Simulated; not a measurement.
# RbAg2: from a guess to a relaxed structure, part 3 of 3

Where does this trial cell of RbAg2 go when cell and atoms are let free?

DFT PBE, scalar-relativistic, plane waves, PAW. Earlier steps stand in the parts before.

## Step 4: Relaxation on the finer mesh

The end of the coarse run is made exact in the group found at a tolerance of 0.06 Å and reduced to its primitive cell.

input.yaml

```yaml
crystal:
  lattice:
    - [0.0, 3.746643128, 3.746643128]
    - [3.746643128, 0.0, 3.746643128]
    - [3.746643128, 3.746643128, 0.0]
  atoms:
    - { symbol: Rb, position: [0.0, 0.0, 0.0] }
    - { symbol: Ag, position: [0.75, 0.75, 0.75] }
    - { symbol: Ag, position: [0.5, 0.5, 0.5] }
basis:
  ecutwfc: 420
kpoints:
  mp_grid: { grid: [12, 12, 12] }
hamiltonian:
  xc: pbe
scf:
  occupations: { method: gaussian, width: 0.1 }
output:
  forces: true
  stress: true
  eigenvalues: true
  write_density: true
  write_potential: true
  elf: true
  volumetric_format: npy
relax:
  adjacent_minimum: "off"
  f_tol: 0.01
  max_steps: 80
  cell: { stress_tol: 0.05 }
```

Launch:

```bash
$ dft run input.yaml --threads 1 --pin off --max-ram 2048MiB --backend cpu --events-out ev --progress --plain --runs-dir out
```

The log of the run (excerpt; [...] marks lines left out):

```text
Warning: RAYON_NUM_THREADS=1 ignored (pool sized by the plan → 1); use --threads N
[...]
Pseudopotentials: kind: paw
Pseudopotential: Rb, paw, valence charge 9, recommended cutoff 420 eV (normal), Rb.paw
Pseudopotential: Ag, paw, valence charge 19, recommended cutoff 420 eV (normal), Ag.paw
Functional definition: PBE
[...]
Crystal: 3 atoms, lattice volume = 105.186 Å³
[...]
  cell:  # Å, volume = 105.3704 Å³
    - [2.547686016447795e-34, 3.748834079286431, 3.748834079286431]
    - [3.748834079286431, -2.7515008977636183e-33, 3.748834079286431]
    - [3.748834079286431, 3.748834079286431, -3.515806702697957e-33]
  atoms:
    - { symbol: Rb, position: [-8.731565540121446e-34, 8.403150155946805e-34, 1.1016194299597214e-33] }
    - { symbol: Ag, position: [0.7499999999999999, 0.7499999999999999, 0.7499999999999999] }
    - { symbol: Ag, position: [0.5, 0.5, 0.5] }
```

Wall time 67 s (1 thread of Arm Neoverse V1, shared host); peak memory 0.45 GiB.

The steps of the relaxation:

```
step  E - E(step 1) (eV/cell)  largest force component (eV/Å)  pressure (GPa)  volume (Å³)
   1                   0.0000                          0.0000            0.06       105.19
   2                   0.0000                          0.0000            0.03       105.37
   3                  -0.0001                          0.0000            0.03       105.37
```

Step 1 is the start. Step 3 repeats the geometry before it on a plane-wave basis chosen anew for that cell, so its energy need not be comparable with the rows above.

Lengths and angles in the start's conventional setting:

|  | before | after | change |
| --- | --- | --- | --- |
| a (Å) | 7.493 | 7.498 | +0.1 % |
| b (Å) | 7.493 | 7.498 | +0.1 % |
| c (Å) | 7.493 | 7.498 | +0.1 % |
| volume (Å³/atom) | 35.06 | 35.12 | +0.2 % |
| shortest distance (Å) | 3.245 | 3.247 | +0.1 % |
| space group (0.01 Å) | F-43m | F-43m | same |

Forces and stress were held to the start's 24 operations: a distortion of lower symmetry was not tested.

The maps below are laid out on this run's own conventional cell (a, b, c = 7.498, 7.498, 7.498 Å).

Density in a lattice plane of the grid's cell (edges 7.50 and 7.50 Å, at 0.000 of the third edge), which holds Rb and Ag.

Ten even steps from ' ' (0.04 e/Å³) to '@' (20.11 e/Å³):
```
  ..                ..==**==..                ..
                        ..                      
                                                
                                                
                                                
                                                
                                                
..                                              
**==..                ..  ..                ..==
@@##::                                      ::##
**==..                ..  ..                ..==
..                                              
                                                
                                                
                                                
                                                
                                                
                        ..                      
  ..                ..==**==..                ..
                    ::##@@##::                  
```
Columns run along the first of these edges and rows up along the second, over one cell in 24 and 20 even steps from the bottom left corner. Atoms in the plane (fractional): Rb at (0.00, 0.00), Rb at (0.50, 0.50), Ag at (0.00, 0.50), Ag at (0.50, 0.00).

ELF in the same plane.

Ten even steps from '0' (0.00) to '9' (0.88):
```
579940012357775321004997
999610012234543221001699
764100112222222221100146
110001111112221111110001
000111111100000111111100
221111110001110001111112
222221100146764100112222
543221001699999610012234
775321004997579940012357
986321005993039950012368
775321004997579940012357
543221001699999610012234
222221100146764100112222
221111110001110001111112
000111111100000111111100
110001111112221111110001
764100112222222221100146
999610012234543221001699
579940012357775321004997
039950012368986321005993
```
Columns run along the first of these edges and rows up along the second, over one cell in 24 and 20 even steps from the bottom left corner. Atoms in the plane (fractional): Rb at (0.00, 0.00), Rb at (0.50, 0.50), Ag at (0.00, 0.50), Ag at (0.50, 0.00).

Both are smooth fields of the valence electrons: close to the nuclei they are not physical.

## Step 5: Outcome

What follows sums up all 3 parts. Changes of volume or cell count from the first structure of part 1.

| quantity | value |
| --- | --- |
| symmetry at the end (tolerance 0.05 Å) | space group F-43m (No. 216) |
| conventional cell | a = 7.498 Å, b = 7.498 Å, c = 7.498 Å, α = 90.00°, β = 90.00°, γ = 90.00° |
| volume | 35.12 Å³/atom |
| energy over the elements | +0.33 eV/atom |
| gap on the mesh | none (metal) |

**Reading.** The space group F-43m (No. 216) is kept, and the volume per atom grows by 36.2 % from the first guess. With a positive formation energy it can't be a ground state. No finished test with a distortion of lower symmetry is shown, so the end may be a saddle point.
